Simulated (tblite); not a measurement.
**SiNH3S2 (SMILES N[SiH]1SS1) at IPEA1-xTB**

Aim: the energy change on altering one bond length of SiNH3S2 at IPEA1-xTB, from 2 runs. The job is set up through a Python script.

Program for the calculation: tblite 0.8.0.

22 further runs of the same task are left out: 22 set aside as unsound or not needed.

## Step 1: The structure to begin with

SiNH3S2: 7 atoms, total charge 0, spin state singlet. SMILES: `N[SiH]1SS1`. The shape is that of a GFN2-xTB optimisation. This is one conformer, not always the lowest.

Bond lengths: N1–Si2 1.702 Å, Si2–S3 2.139 Å, Si2–S4 2.127 Å, S3–S4 2.139 Å, N1–H5 1.005 Å, N1–H6 1.008 Å, Si2–H7 1.438 Å. Some angles: N1–Si2–S3 121.5°, N1–Si2–S4 114.8°, S3–Si2–S4 60.2°, Si2–S3–S4 59.6°, Si2–S4–S3 60.2°, N1–Si2–H7 115.0°, S3–Si2–H7 115.7°, S4–Si2–H7 118.7°, Si2–N1–H5 121.5°, Si2–N1–H6 120.5°.

## Step 2: Energy and gradient at IPEA1-xTB

script.py

```python
"""IPEA1-xTB energy and gradient"""
import json
import numpy as np
from tblite.interface import Calculator

symbols = ["N", "Si", "S", "S", "H", "H", "H"]
numbers = np.array([7, 14, 16, 16, 1, 1, 1])
positions = np.array([  # bohr
    [-1.545928, 1.602941, -0.677372],
    [1.045567, -0.243775, -0.207001],
    [1.577033, -2.302537, 3.230355],
    [0.304038, -4.192282, -0.108036],
    [-1.425779, 3.498204, -0.691583],
    [-3.270738, 1.008717, -0.126196],
    [3.315827, 0.628731, -1.420167],
])

xtb = Calculator("IPEA1-xTB", numbers, positions, charge=0, uhf=0)
xtb.set("verbosity", 0)
xtb.set("accuracy", 0.1)
xtb.add("spin-polarization", 1.0)
res = xtb.singlepoint()

print(f"total energy: {res.get('energy') * 2625.4996:.8f} kJ/mol")
eps = np.atleast_2d(res.get("orbital-energies")) * 27.211386
occ = np.atleast_2d(res.get("orbital-occupations"))
filled = occ.sum(axis=0) if eps.shape[0] == 1 else occ[0]
homo = np.nonzero(filled > 0.5)[0].max()
print(f"HOMO {eps[0, homo]:.4f} eV")
if homo + 1 < eps.shape[1]:
    print(f"LUMO {eps[0, homo + 1]:.4f} eV, gap {eps[0, homo + 1] - eps[0, homo]:.4f} eV")
mu = res.get("dipole") * 2.541746
print(f"dipole: {np.linalg.norm(mu):.4f} D, components " + " ".join(f"{c:.4f}" for c in mu))
q = res.get("charges")
g = res.get("gradient")
print("atom     charge      dE/dx        dE/dy        dE/dz   (Eh/bohr)")
for i, s in enumerate(symbols):
    print(f"{s:<2}{i + 1:<3} {q[i]:9.4f} {g[i, 0]:12.7f} {g[i, 1]:12.7f} {g[i, 2]:12.7f}")
print(f"gradient norm {np.linalg.norm(g):.6f} Eh/bohr")
out = {k: np.asarray(res.get(k)).tolist() for k in ("energy", "gradient", "charges", "dipole", "orbital-energies", "orbital-occupations")}
out.update(symbols=symbols, positions=(positions * 0.529177210903).tolist())
json.dump(out, open("results.json", "w"))
```

Launch:

```sh
$ python script.py
```

Standard output:

```text
total energy: -39449.99873470 kJ/mol
HOMO -10.2056 eV
LUMO -7.0243 eV, gap 3.1812 eV
dipole: 5.0495 D, components -1.2543 4.6605 -1.4846
atom     charge      dE/dx        dE/dy        dE/dz   (Eh/bohr)
N 1     -0.3313   -0.0264947    0.0127378   -0.0091083
Si2      0.2527   -0.0064191    0.0339054   -0.0111927
S 3     -0.1486   -0.0062374   -0.0213186   -0.0043363
S 4     -0.1416    0.0033496   -0.0092793    0.0219535
H 5      0.1837    0.0086791   -0.0133699    0.0058117
H 6      0.1933    0.0127767   -0.0033668    0.0019403
H 7     -0.0082    0.0143457    0.0006913   -0.0050682
gradient norm 0.063662 Eh/bohr
```

It took 0.2 s on 1 thread of Intel Xeon at 2.70GHz, shared host.

## Step 3: The distorted shape, same level

start.xyz

```xyz
7

N     -0.837146     0.547324    -0.356194
Si     0.534214    -0.429916    -0.107284
S      0.815454    -1.519366     1.711686
S      0.141814    -2.519376    -0.054914
H     -0.754490     1.851170    -0.365970
H     -1.749876     0.232874    -0.064524
H      1.735584     0.031794    -0.749264
```

script.py

```python
import json
import numpy as np
from tblite.interface import Calculator
from tblite.interface import symbols_to_numbers

symbols = list(map(str, np.loadtxt("start.xyz", skiprows=2, usecols=0, dtype=str, ndmin=1)))
numbers = np.array(symbols_to_numbers(symbols))
positions = np.loadtxt("start.xyz", skiprows=2, usecols=(1, 2, 3), ndmin=2) / 0.52917721

tb = Calculator("IPEA1-xTB", numbers, positions, charge=0, uhf=0)
tb.set("accuracy", 0.1)
tb.add("spin-polarization", 1.0)
res = tb.singlepoint()

print(f"total energy: {res.get('energy'):.8f} Eh")
eps = np.atleast_2d(res.get("orbital-energies")) * 27.211386
occ = np.atleast_2d(res.get("orbital-occupations"))
filled = occ.sum(axis=0) if eps.shape[0] == 1 else occ[0]
homo = np.nonzero(filled > 0.5)[0].max()
print("  MO   occupation   energy/eV")
for i in range(max(0, homo - 4), min(eps.shape[1], homo + 5)):
    print(f"{i + 1:4d} {filled[i]:10.4f} {eps[0, i]:12.4f}")
mu = res.get("dipole") * 2.541746
print(f"Dipole moment: {np.linalg.norm(mu):.4f} D, components " + " ".join(f"{c:.4f}" for c in mu))
q = res.get("charges")
g = res.get("gradient")
print("atom     charge      dE/dx        dE/dy        dE/dz   (Eh/bohr)")
for i, s in enumerate(symbols):
    print(f"{s:<2}{i + 1:<3} {q[i]:9.4f} {g[i, 0]:12.7f} {g[i, 1]:12.7f} {g[i, 2]:12.7f}")
print(f"gradient norm {np.linalg.norm(g):.6f} Eh/bohr")
out = {k: np.asarray(res.get(k)).tolist() for k in ("energy", "gradient", "charges", "dipole", "orbital-energies", "orbital-occupations")}
out.update(symbols=symbols, positions=(positions * 0.529177210903).tolist())
json.dump(out, open("results.json", "w"))
```

Launch:

```sh
$ python script.py
```

Standard output:

```text
------------------------------------------------------------
  cycle        total energy    energy error   density error
------------------------------------------------------------
      1     -14.74854852301  -1.4842844E+01   3.7893991E-01
      2     -14.90983840417  -1.6128988E-01   1.9057517E-01
      3     -14.92721980622  -1.7381402E-02   1.3622732E-01
      4     -14.97640203619  -4.9182230E-02   2.3859249E-02
      5     -14.97814107086  -1.7390347E-03   6.4903166E-03
      6     -14.97828783076  -1.4675990E-04   1.9681293E-03
      7     -14.97830196480  -1.4134043E-05   5.2597952E-04
      8     -14.97830318860  -1.2238001E-06   1.5688034E-04
      9     -14.97830327450  -8.5893126E-08   8.8864080E-05
     10     -14.97830330158  -2.7085836E-08   8.4368715E-06
     11     -14.97830330156   2.3687718E-11   5.2733519E-06
     12     -14.97830330171  -1.5396395E-10   3.0230263E-07
------------------------------------------------------------

 total:                                   0.016 sec
total energy: -14.97830330 Eh
  MO   occupation   energy/eV
   8     1.0000     -12.7959
   9     1.0000     -12.4154
  10     1.0000     -12.1119
  11     1.0000     -11.1322
  12     1.0000     -10.1848
  13     0.0000      -7.0026
  14     0.0000      -6.5307
  15     0.0000      -5.1457
  16     0.0000      -3.6667
Dipole moment: 4.9126 D, components -1.2146 4.5392 -1.4332
atom     charge      dE/dx        dE/dy        dE/dz   (Eh/bohr)
N 1     -0.3185   -0.0354580   -0.1210555   -0.0046670
Si2      0.2507   -0.0049377    0.0266741   -0.0104456
S 3     -0.1502   -0.0063011   -0.0210093   -0.0045286
S 4     -0.1390    0.0037439   -0.0093142    0.0218442
H 5      0.1762    0.0162305    0.1351469    0.0007320
H 6      0.1913    0.0123084   -0.0112409    0.0021377
H 7     -0.0105    0.0144139    0.0007988   -0.0050727
gradient norm 0.192102 Eh/bohr
```

It took 0.24 s on 1 thread of Intel Xeon at 2.70GHz, shared host.

## Step 4: Results

At IPEA1-xTB:

```
                                                         quantity         value
                                        first shape: total energy  -15.02571 Eh
                                       first shape: dipole moment        5.05 D
                                         first shape: HOMO energy     -10.21 eV
                                         first shape: LUMO energy      -7.02 eV
                                       first shape: HOMO–LUMO gap       3.18 eV
                            first shape: largest force on an atom    1.865 eV/Å
                                    distorted shape: total energy  -14.97830 Eh
                                   distorted shape: dipole moment        4.91 D
                                     distorted shape: HOMO energy     -10.18 eV
                                     distorted shape: LUMO energy      -7.00 eV
                                   distorted shape: HOMO–LUMO gap       3.18 eV
                        distorted shape: largest force on an atom    7.000 eV/Å
energy change with the N1–H5 bond stretched from 1.005 to 1.306 Å      1.290 eV
```

With the N1–H5 bond stretched from 1.005 to 1.306 Å the energy rises by 1.29 eV (124 kJ/mol). The first shape isn't relaxed at this level, so the change isn't measured from a minimum. The largest force (first shape) is 1.87 eV/Å: the shape isn't a stationary point for this species at this level.
